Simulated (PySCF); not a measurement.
# IrBr6−: ligand-field states, part 2 of 3

PySCF 2.14.0. Atoms count from 0.

## 5. Ligand-field states: state-averaged CASSCF (polar angle and twist at [54.7356, 45]°) in water

What the job is given:

```
{"job": {"kind": "lf", "basis": {"metal": "x2c-TZVPall", "ligand": "x2c-SVPall"}, "nevpt": true, "solvent": "water", "reuse": true}, "charge": -1, "metal": "Ir", "open_shell": "d4"}
Ir     0.000000     0.000000     0.000000
Br     1.833057    -0.759277     1.402962
Br    -0.258975     1.967112     1.402962
Br    -1.574082    -1.207835     1.402962
Br     1.833057     0.759277    -1.402962
Br    -1.574082     1.207835    -1.402962
Br    -0.258975    -1.967112    -1.402962
```

Method: state-averaged CASSCF of the metal d shell, SC-NEVPT2 on the averaged canonical orbitals, state-interaction spin-orbit coupling.

The program printed:

```text
basis functions 273, electrons 288, active (4e, 5o)
start from the orbitals of the previous structure
stage 1: DIIS on the effective Fock matrix, level shift 0.30
cycle   1  E = -33443.7917301410  dE = -3.344e+04  max|g| = 1.151e+02
cycle   2  E = -33449.1815871611  dE = -5.390e+00  max|g| = 4.363e-01
cycle   3  E = -33449.9382578098  dE = -7.567e-01  max|g| = 5.494e-01
cycle   4  E = -33449.0380179561  dE =  9.002e-01  max|g| = 4.456e-01
cycle   5  E = -33448.9794117185  dE =  5.861e-02  max|g| = 7.584e-01
cycle   6  E = -33449.2997253599  dE = -3.203e-01  max|g| = 7.179e-01
cycle   7  E = -33449.5740955946  dE = -2.744e-01  max|g| = 7.683e-01
cycle   8  E = -33449.7939942393  dE = -2.199e-01  max|g| = 6.915e-01
cycle   9  E = -33449.9403604579  dE = -1.464e-01  max|g| = 6.224e-01
cycle  10  E = -33450.1148525617  dE = -1.745e-01  max|g| = 4.912e-01
cycle  11  E = -33450.2770788889  dE = -1.622e-01  max|g| = 3.349e-01
cycle  12  E = -33450.3767367514  dE = -9.966e-02  max|g| = 2.046e-01
cycle  13  E = -33450.4282852608  dE = -5.155e-02  max|g| = 1.160e-01
cycle  14  E = -33450.4527937614  dE = -2.451e-02  max|g| = 5.636e-02
cycle  15  E = -33450.4647311122  dE = -1.194e-02  max|g| = 3.965e-02
stage 2: quasi-Newton rotations from the point of smallest gradient
cycle  17  E = -33450.4729848994  dE = -8.254e-03  max|g| = 9.718e-02
cycle  18  E = -33450.5001467032  dE = -2.716e-02  max|g| = 6.351e-02
cycle  19  E = -33450.5231699799  dE = -2.302e-02  max|g| = 4.193e-02
cycle  21  E = -33450.5251453778  dE = -1.975e-03  max|g| = 8.632e-02
cycle  22  E = -33450.5364876009  dE = -1.134e-02  max|g| = 1.490e-02
cycle  23  E = -33450.5382097868  dE = -1.722e-03  max|g| = 1.077e-02
cycle  24  E = -33450.5390166128  dE = -8.068e-04  max|g| = 8.332e-03
cycle  25  E = -33450.5391974159  dE = -1.808e-04  max|g| = 3.556e-03
cycle  26  E = -33450.5392511158  dE = -5.370e-05  max|g| = 1.233e-03
cycle  27  E = -33450.5392579151  dE = -6.799e-06  max|g| = 7.953e-04
cycle  28  E = -33450.5392601063  dE = -2.191e-06  max|g| = 2.746e-04
cycle  29  E = -33450.5392605019  dE = -3.956e-07  max|g| = 9.989e-05
cycle  30  E = -33450.5392605915  dE = -8.960e-08  max|g| = 4.733e-05
cycle  31  E = -33450.5392606064  dE = -1.489e-08  max|g| = 1.958e-05
cycle  32  E = -33450.5392606090  dE = -2.678e-09  max|g| = 7.733e-06
converged average energy = -33450.5392606090

 mult deg   label        CASSCF/cm-1   NEVPT2/cm-1
   3   1   3A2                 0.0           0.0
   3   2   3E                914.9        3206.4
   1   2   1E               5078.1        5194.2
   1   2   1E               8033.2        7548.9
   1   1   1A1              6756.9        8033.8
   1   1   1A1             14887.7       14202.4
   5   2   5E              19650.1       23457.8
   3   1   3A1             29271.4       29192.6
   3   2   3E              28058.7       29465.9
   3   2   3E              29605.1       30474.1
   3   1   3A2             29658.8       30621.8
   3   2   3E              30036.7       30853.2
   3   1   3A1             30185.2       31314.6
   1   1   1A1             33063.9       32140.4
   3   2   3E              31034.3       32414.9
   1   2   1E              34158.5       32746.9
   3   1   3A2             31282.4       32793.8
   1   1   1A2             32769.9       33045.1
   1   2   1E              33948.3       34170.9
   1   2   1E              35063.0       35150.1
   1   1   1A1             36556.1       35831.2
   3   2   3E              38580.4       36364.7
   1   1   1A2             37079.0       36556.8
   3   1   3A2             38367.2       36776.3
   3   2   3E              39925.4       38563.3
   3   1   3A1             40805.3       39350.7
   1   1   1A2             43593.4       39476.8
   1   2   1E              43246.3       40037.6
   1   2   1E              44380.3       41464.5
   1   1   1A1             45072.5       42598.0
   5   2   5E              49015.9       51515.3
   5   1   5A1             51326.9       55144.4
   3   1   3A2             58062.2       57190.0
   3   2   3E              57635.5       57578.4
   3   2   3E              59220.9       57812.7
   3   1   3A2             60184.0       58118.3
   3   2   3E              60164.7       58669.7
   3   1   3A1             60064.7       59391.4
   3   1   3A1             61576.0       59423.0
   1   2   1E              61596.4       59930.0
   1   1   1A1             63637.0       60798.7
   3   2   3E              62475.5       60965.3
   1   2   1E              64583.4       60982.3
   3   2   3E              63112.1       61382.2
   1   2   1E              65329.8       61399.2
   1   1   1A2             67136.0       63000.7
   1   1   1A1             65759.5       63119.3
   1   1   1A1             67026.1       63480.9
   3   2   3E              70622.5       63757.4
   1   2   1E              67859.0       63827.8
   1   1   1A2             70339.5       65453.8
   3   1   3A2             70889.2       65813.9
   3   1   3A2             72623.9       65920.6
   1   1   1A1             76457.9       67168.7
   1   2   1E              74606.5       67383.5
   1   2   1E              77669.3       68694.0
   1   2   1E              85211.6       72290.2
   1   1   1A1             89397.0       74961.6
   3   2   3E              90236.3       84224.8
   3   1   3A2             91809.1       85746.1

spin-orbit levels / cm-1
      0.00  x1  3A2 0.56 3E 0.32 1A1 0.06
   2111.91  x1  3A2 0.86 3E 0.10
   2111.96  x1  3A2 0.86 3E 0.10
   4529.67  x1  3E 0.97
   5144.56  x1  3E 0.55 3A2 0.31 1A1 0.09
   5365.88  x1  3E 0.59 1E 0.37
   5365.90  x1  3E 0.59 1E 0.37
   6001.51  x2  3E 0.73 1E 0.15 1E 0.05
  10003.34  x1  1E 0.54 3E 0.39
  10003.42  x1  1E 0.54 3E 0.39
  11383.22  x1  1E 0.79 3E 0.15 3A2 0.03
  11383.34  x1  1E 0.79 3E 0.15 3A2 0.03
  11626.95  x1  1A1 0.86 3A2 0.09
  18367.82  x1  1A1 0.88 3E 0.08
  25799.08  x2  5E 0.87 3A1 0.04
  25912.48  x1  5E 0.88
  25927.62  x1  5E 0.86
  25987.67  x1  5E 0.89
  25987.80  x1  5E 0.89
  25990.88  x1  5E 0.89 3E 0.03
  25998.08  x1  5E 0.90
  26015.60  x1  5E 0.90
  26015.63  x1  5E 0.90
  30244.96  x1  3A1 0.37 3E 0.25 3E 0.18
  30291.63  x1  3E 0.51 3E 0.12 1E 0.09
  30291.79  x1  3E 0.51 3E 0.12 1E 0.09
  31346.32  x1  3E 0.33 3E 0.20 3A2 0.14
  31523.54  x2  3A1 0.60 3E 0.13 5E 0.08
  31845.86  x1  3E 0.62 3E 0.13 3E 0.04
  31845.95  x1  3E 0.62 3E 0.13 3E 0.04
```

Wall time 3.1 min (1 thread of Intel Xeon Platinum 8488C, shared host); peak memory 0.64 GiB.

Warnings kept with the result: an active orbital is not mainly the metal shell; spin Hamiltonian not valid, low-lying orbital states.

An active orbital is only 48 % metal, under the run's own bar for a metal shell, so levels, ζ, ground spin and magnetism of this run may not be those of the metal's shell and are not read here.

## 6. Ligand-field states: state-averaged CASSCF (polar angle and twist at [52, 30]°) in water

What the job is given:

```
{"job": {"kind": "lf", "basis": {"metal": "x2c-TZVPall", "ligand": "x2c-SVPall"}, "nevpt": true, "solvent": "water", "reuse": true}, "charge": -1, "metal": "Ir", "open_shell": "d4"}
Ir     0.000000     0.000000     0.000000
Br     1.849619    -0.495604     1.496057
Br    -0.495604     1.849619     1.496057
Br    -1.354015    -1.354015     1.496057
Br     1.849619     0.495604    -1.496057
Br    -1.354015     1.354015    -1.496057
Br    -0.495604    -1.849619    -1.496057
```

With the program's defaults for keys left out, this is: state-averaged CASSCF of the metal d shell, SC-NEVPT2 on the averaged canonical orbitals, state-interaction spin-orbit coupling.

The program printed:

```text
basis functions 273, electrons 288, active (4e, 5o)
start from the orbitals of the previous structure
stage 1: DIIS on the effective Fock matrix, level shift 0.30
cycle   1  E = -33445.2996719452  dE = -3.345e+04  max|g| = 7.171e+01
cycle   2  E = -33449.3200723958  dE = -4.020e+00  max|g| = 3.388e-01
cycle   3  E = -33450.1074345241  dE = -7.874e-01  max|g| = 4.896e-01
cycle   4  E = -33449.0601160255  dE =  1.047e+00  max|g| = 3.786e-01
cycle   5  E = -33449.0286494522  dE =  3.147e-02  max|g| = 6.358e-01
cycle   6  E = -33449.2974221552  dE = -2.688e-01  max|g| = 6.607e-01
cycle   7  E = -33449.4715095765  dE = -1.741e-01  max|g| = 7.716e-01
cycle   8  E = -33449.5868132176  dE = -1.153e-01  max|g| = 7.644e-01
cycle   9  E = -33449.6615383868  dE = -7.473e-02  max|g| = 7.396e-01
cycle  10  E = -33449.7692641700  dE = -1.077e-01  max|g| = 6.699e-01
cycle  11  E = -33449.8718184993  dE = -1.026e-01  max|g| = 5.865e-01
cycle  12  E = -33449.9854179723  dE = -1.136e-01  max|g| = 4.817e-01
cycle  13  E = -33450.1036123285  dE = -1.182e-01  max|g| = 4.015e-01
cycle  14  E = -33450.3014526276  dE = -1.978e-01  max|g| = 1.864e-01
cycle  15  E = -33450.3980702763  dE = -9.662e-02  max|g| = 1.108e-01
stage 2: quasi-Newton rotations from the point of smallest gradient
cycle  17  E = -33450.4257433653  dE = -2.767e-02  max|g| = 2.189e-01
cycle  18  E = -33450.5127344282  dE = -8.699e-02  max|g| = 5.889e-02
cycle  20  E = -33450.5222627126  dE = -9.528e-03  max|g| = 5.310e-02
cycle  21  E = -33450.5283469322  dE = -6.084e-03  max|g| = 7.090e-02
cycle  22  E = -33450.5345902935  dE = -6.243e-03  max|g| = 1.279e-02
cycle  23  E = -33450.5360785493  dE = -1.488e-03  max|g| = 8.834e-03
cycle  24  E = -33450.5364645242  dE = -3.860e-04  max|g| = 6.136e-03
cycle  25  E = -33450.5365577153  dE = -9.319e-05  max|g| = 1.388e-03
cycle  26  E = -33450.5365761539  dE = -1.844e-05  max|g| = 8.934e-04
cycle  27  E = -33450.5365819305  dE = -5.777e-06  max|g| = 3.398e-04
cycle  28  E = -33450.5365828451  dE = -9.146e-07  max|g| = 1.121e-04
cycle  29  E = -33450.5365829488  dE = -1.037e-07  max|g| = 5.054e-05
cycle  30  E = -33450.5365829719  dE = -2.306e-08  max|g| = 2.755e-05
cycle  31  E = -33450.5365829766  dE = -4.773e-09  max|g| = 1.277e-05
cycle  32  E = -33450.5365829775  dE = -8.586e-10  max|g| = 7.623e-06
converged average energy = -33450.5365829775

 mult deg   label        CASSCF/cm-1   NEVPT2/cm-1
   3   1   3A2                 0.0           0.0
   1   2   1E               4552.7        3805.5
   1   1   1A1              7171.1        6491.2
   3   2   3E               3592.4        8627.2
   1   2   1E              10042.4       13312.6
   1   1   1A1             20142.1       24077.5
   3   1   3A1             26047.4       24257.8
   5   2   5E              18353.6       24366.9
   3   2   3E              25774.6       26577.8
   3   1   3A2             26231.3       26643.5
   1   2   1E              31546.4       28352.0
   1   1   1A1             30385.9       28813.2
   3   2   3E              29316.2       30368.6
   3   2   3E              27840.3       30968.7
   1   1   1A2             30754.9       31161.4
   3   1   3A1             28963.0       31913.3
   3   1   3A2             30227.5       32015.1
   3   2   3E              30320.5       33281.7
   1   2   1E              32099.5       34117.5
   1   1   1A2             37692.7       34877.7
   1   1   1A1             34418.8       34975.0
   3   2   3E              34501.8       35354.9
   1   2   1E              35629.3       35984.8
   1   2   1E              39219.6       38869.0
   3   1   3A2             38112.2       41094.8
   3   2   3E              40727.8       42562.0
   3   1   3A1             42118.9       43716.2
   1   1   1A2             44783.8       43876.9
   1   2   1E              46225.0       45889.9
   1   1   1A1             45716.2       46255.2
   5   2   5E              43093.3       47545.6
   3   1   3A2             51707.4       50001.2
   3   2   3E              51761.2       53832.3
   3   2   3E              54410.7       53875.3
   3   1   3A2             55066.2       53976.4
   1   2   1E              59258.6       54236.1
   3   2   3E              55346.8       54275.1
   3   1   3A1             55393.7       54284.7
   1   2   1E              56542.1       54762.4
   1   1   1A1             58917.6       55409.4
   5   1   5A1             49352.2       56024.2
   1   2   1E              60444.6       57720.8
   1   1   1A2             61863.3       59012.2
   3   2   3E              59667.9       60204.8
   3   2   3E              61088.5       60800.2
   1   1   1A1             69433.8       61167.2
   3   2   3E              65495.7       61385.5
   3   1   3A1             60761.9       61410.5
   1   2   1E              64851.1       62176.7
   1   1   1A1             64620.7       63384.0
   1   1   1A1             67315.4       63702.6
   3   1   3A2             66784.0       64697.9
   1   1   1A2             67477.2       64980.3
   3   1   3A2             70862.6       65949.1
   1   2   1E              71317.9       66284.5
   1   2   1E              73838.4       66694.6
   1   2   1E              79137.2       70534.9
   1   1   1A1             83444.1       73207.0
   3   2   3E              82134.0       76671.1
   1   2   1E              85273.9       79294.3

spin-orbit levels / cm-1
      0.00  x1  3A2 0.79 1A1 0.13 3E 0.05
   1439.74  x1  3A2 0.95
   1439.75  x1  3A2 0.95
   4985.94  x1  1E 0.90 3E 0.06
   4986.01  x1  1E 0.90 3E 0.06
   8701.93  x1  3E 0.74 3A2 0.13 1A1 0.08
   8851.22  x1  3E 0.96
   9396.15  x1  1A1 0.76 3E 0.14 3A2 0.06
   9983.39  x1  3E 0.87 1E 0.09
   9983.63  x1  3E 0.87 1E 0.09
  12275.18  x1  3E 0.91 1E 0.06
  12275.21  x1  3E 0.91 1E 0.06
  15555.39  x1  1E 0.87 3E 0.09
  15555.73  x1  1E 0.87 3E 0.09
  24199.38  x1  3A1 0.45 5E 0.36 3A2 0.15
  24199.40  x1  3A1 0.45 5E 0.36 3A2 0.15
  25072.44  x1  5E 0.53 3A1 0.38 3E 0.04
  25431.21  x1  5E 0.68 3E 0.07 3A2 0.06
  25680.43  x1  5E 0.66 3E 0.17 1E 0.06
  25680.70  x1  5E 0.66 3E 0.17 1E 0.07
  25814.41  x1  5E 0.84 3E 0.05 3E 0.03
  25814.94  x1  5E 0.84 3E 0.05 3E 0.03
  25924.75  x1  5E 0.59 3E 0.28 3A1 0.05
  25956.94  x1  5E 0.69 3E 0.24
  26258.90  x1  1A1 0.87 5E 0.08
  26342.46  x1  3A1 0.48 5E 0.37 3E 0.08
  26946.70  x1  5E 0.60 3A1 0.31 3A2 0.04
  26946.77  x1  5E 0.60 3A1 0.31 3A2 0.04
  27241.43  x1  3E 0.39 5E 0.30 1E 0.20
  27241.52  x1  3E 0.39 5E 0.30 1E 0.20
```

It took 3 min on 1 thread of Intel Xeon Platinum 8488C, shared host; peak memory 0.64 GiB.

Warnings kept with the result: an active orbital is not mainly the metal shell.

An active orbital is only 46 % metal, under the run's own bar for a metal shell, so levels, ζ, ground spin and magnetism of this run may not be those of the metal's shell and are not read here.

## 7. Ligand-field states: state-averaged CASSCF (polar angle and twist at [50, 15]°) in water

What the job is given:

```
{"job": {"kind": "lf", "basis": {"metal": "x2c-TZVPall", "ligand": "x2c-SVPall"}, "nevpt": true, "solvent": "water", "reuse": true}, "charge": -1, "metal": "Ir", "open_shell": "d4"}
Ir     0.000000     0.000000     0.000000
Br     1.845563    -0.242973     1.561974
Br    -0.712361     1.719791     1.561974
Br    -1.133202    -1.476818     1.561974
Br     1.845563     0.242973    -1.561974
Br    -1.133202     1.476818    -1.561974
Br    -0.712361    -1.719791    -1.561974
```

With the program's defaults for keys left out, this is: state-averaged CASSCF of the metal d shell, SC-NEVPT2 on the averaged canonical orbitals, state-interaction spin-orbit coupling.

The program printed:

```text
basis functions 273, electrons 288, active (4e, 5o)
start from the orbitals of the previous structure
stage 1: DIIS on the effective Fock matrix, level shift 0.30
cycle   1  E = -33445.8866799684  dE = -3.345e+04  max|g| = 5.301e+01
cycle   2  E = -33449.3969163463  dE = -3.510e+00  max|g| = 3.824e-01
cycle   3  E = -33450.2510185298  dE = -8.541e-01  max|g| = 4.211e-01
cycle   4  E = -33449.0804645855  dE =  1.171e+00  max|g| = 3.217e-01
cycle   5  E = -33449.0670162065  dE =  1.345e-02  max|g| = 5.222e-01
cycle   6  E = -33449.3016593607  dE = -2.346e-01  max|g| = 5.425e-01
cycle   7  E = -33449.3763363458  dE = -7.468e-02  max|g| = 7.305e-01
cycle   8  E = -33449.3961630880  dE = -1.983e-02  max|g| = 7.944e-01
cycle   9  E = -33449.4261802799  dE = -3.002e-02  max|g| = 8.045e-01
cycle  10  E = -33449.5429180739  dE = -1.167e-01  max|g| = 7.522e-01
...
cycle  35  E = -33450.5168770014  dE = -5.224e-03  max|g| = 2.174e-02
cycle  36  E = -33450.5259274541  dE = -9.050e-03  max|g| = 3.179e-02
cycle  38  E = -33450.5260461882  dE = -1.187e-04  max|g| = 3.937e-02
cycle  39  E = -33450.5290729955  dE = -3.027e-03  max|g| = 1.184e-02
cycle  40  E = -33450.5297281586  dE = -6.552e-04  max|g| = 5.576e-03
cycle  41  E = -33450.5299256294  dE = -1.975e-04  max|g| = 1.392e-03
cycle  42  E = -33450.5299332528  dE = -7.623e-06  max|g| = 6.339e-04
cycle  43  E = -33450.5299346994  dE = -1.447e-06  max|g| = 2.011e-04
cycle  44  E = -33450.5299348394  dE = -1.400e-07  max|g| = 5.915e-05
cycle  45  E = -33450.5299348610  dE = -2.166e-08  max|g| = 1.734e-05
cycle  46  E = -33450.5299348654  dE = -4.344e-09  max|g| = 6.303e-06
converged average energy = -33450.5299348654

 mult deg   label        CASSCF/cm-1   NEVPT2/cm-1
   3   1   3A2                 0.0           0.0
   1   2   1E               3418.4        2896.8
   1   1   1A1              5146.2        4960.2
   3   2   3E               5844.4       14071.3
   1   2   1E              12229.0       19273.0
   3   1   3A1             22291.5       20531.4
   3   1   3A2             21032.0       21655.3
   3   2   3E              22148.1       23095.1
   1   2   1E              27672.2       24871.8
   5   2   5E              16481.4       25718.1
   1   1   1A1             26136.1       28028.5
   1   1   1A2             27970.0       29863.1
   3   2   3E              24946.4       31888.6
   3   2   3E              27307.3       32380.2
   1   1   1A2             34501.4       32995.8
   3   1   3A2             27301.6       33143.8
   3   1   3A1             26789.8       33165.7
   1   1   1A1             28270.2       33422.7
   3   2   3E              29136.5       34348.3
   1   2   1E              29012.0       34813.7
   3   2   3E              30187.5       35187.6
   1   1   1A1             31789.1       35235.9
   1   2   1E              33011.2       36500.0
   1   1   1F              36443.5       39254.4
   1   1   1F              36445.6       39257.6
   3   1   3A2             45029.7       44416.0
   5   2   5E              36960.1       45182.8
   3   1   3A2             39918.4       46931.0
   3   2   3E              41979.4       47927.7
   3   1   3A1             42730.9       48803.4
   1   1   1A1             45512.0       50390.4
   1   2   1E              52682.6       50417.6
   1   1   1A2             48133.3       50656.2
   1   2   1E              50584.2       51081.5
   3   2   3E              45308.7       51357.4
   3   2   3E              47865.3       51475.4
   3   1   3A2             49606.0       51523.6
   1   2   1E              48635.9       51530.6
   3   1   3A1             49727.7       51738.6
   1   1   1A1             53481.1       51757.1
   3   2   3E              50670.8       51907.8
   1   2   1E              55132.9       54913.2
   1   1   1A1             62122.9       55905.5
   1   1   1A2             56338.6       56779.4
   3   2   3E              55600.2       57437.4
   5   1   5A1             46993.3       57777.8
   1   2   1E              60733.3       60589.9
   3   2   3E              57340.0       61548.1
   3   2   3E              62183.2       63484.5
   3   1   3A1             60137.5       63810.6
   1   1   1A1             61316.6       64463.0
   3   1   3A2             61798.3       64822.1
   1   1   1A2             63271.2       65597.2
   1   1   1A1             67758.0       66550.5
   1   2   1E              67393.3       66986.4
   1   2   1E              70667.8       67309.4
   3   1   3A2             68842.5       67368.5
   1   2   1E              72621.6       69813.1
   3   2   3E              74382.2       71153.5
   1   1   1A1             77339.5       72457.8

spin-orbit levels / cm-1
      0.00  x1  3A2 0.77 1A1 0.19
   1639.52  x2  3A2 0.97
   4453.31  x1  1E 0.96
   4454.40  x1  1E 0.96
   8170.31  x1  1A1 0.77 3A2 0.20
  14236.51  x1  3E 0.94
  14241.75  x1  3E 0.96
  15389.99  x1  3E 0.89 1E 0.07
  15390.65  x1  3E 0.89 1E 0.07
  17509.58  x1  3E 0.96
  17509.68  x1  3E 0.96
  20486.22  x1  3A1 0.52 3A2 0.33 1E 0.10
  20487.74  x1  3A1 0.52 3A2 0.33 1E 0.10
  21517.47  x1  1E 0.76 3A1 0.07 3E 0.06
  21520.13  x1  1E 0.76 3A1 0.07 3E 0.06
  22420.23  x1  3A1 0.96
  23293.14  x1  3E 0.62 1E 0.32
  23294.37  x1  3E 0.62 1E 0.32
  23390.33  x1  3A2 0.83 3E 0.11
  24165.08  x1  3E 0.92 5E 0.03
  24358.54  x1  3E 0.79 3A2 0.12
  25505.66  x1  3A2 0.55 3A1 0.37
  25506.31  x1  3A2 0.55 3A1 0.37
  25806.56  x1  3E 0.94
  25808.01  x1  3E 0.94
  26800.11  x1  5E 0.87 3E 0.04 3E 0.04
  26836.68  x1  5E 0.85 3E 0.04 3E 0.04
  27068.82  x1  5E 0.81 3E 0.06 3E 0.03
  27069.17  x1  5E 0.81 3E 0.06 3E 0.03
  27257.47  x1  5E 0.94
```

It took 4 min on 1 thread of Intel Xeon Platinum 8488C, shared host; peak memory 0.63 GiB.

Warnings kept with the result: an active orbital is not mainly the metal shell.

An active orbital is only 45 % metal, under the run's own bar for a metal shell, so levels, ζ, ground spin and magnetism of this run may not be those of the metal's shell and are not read here.

(Part 2 of 3 ends here.)
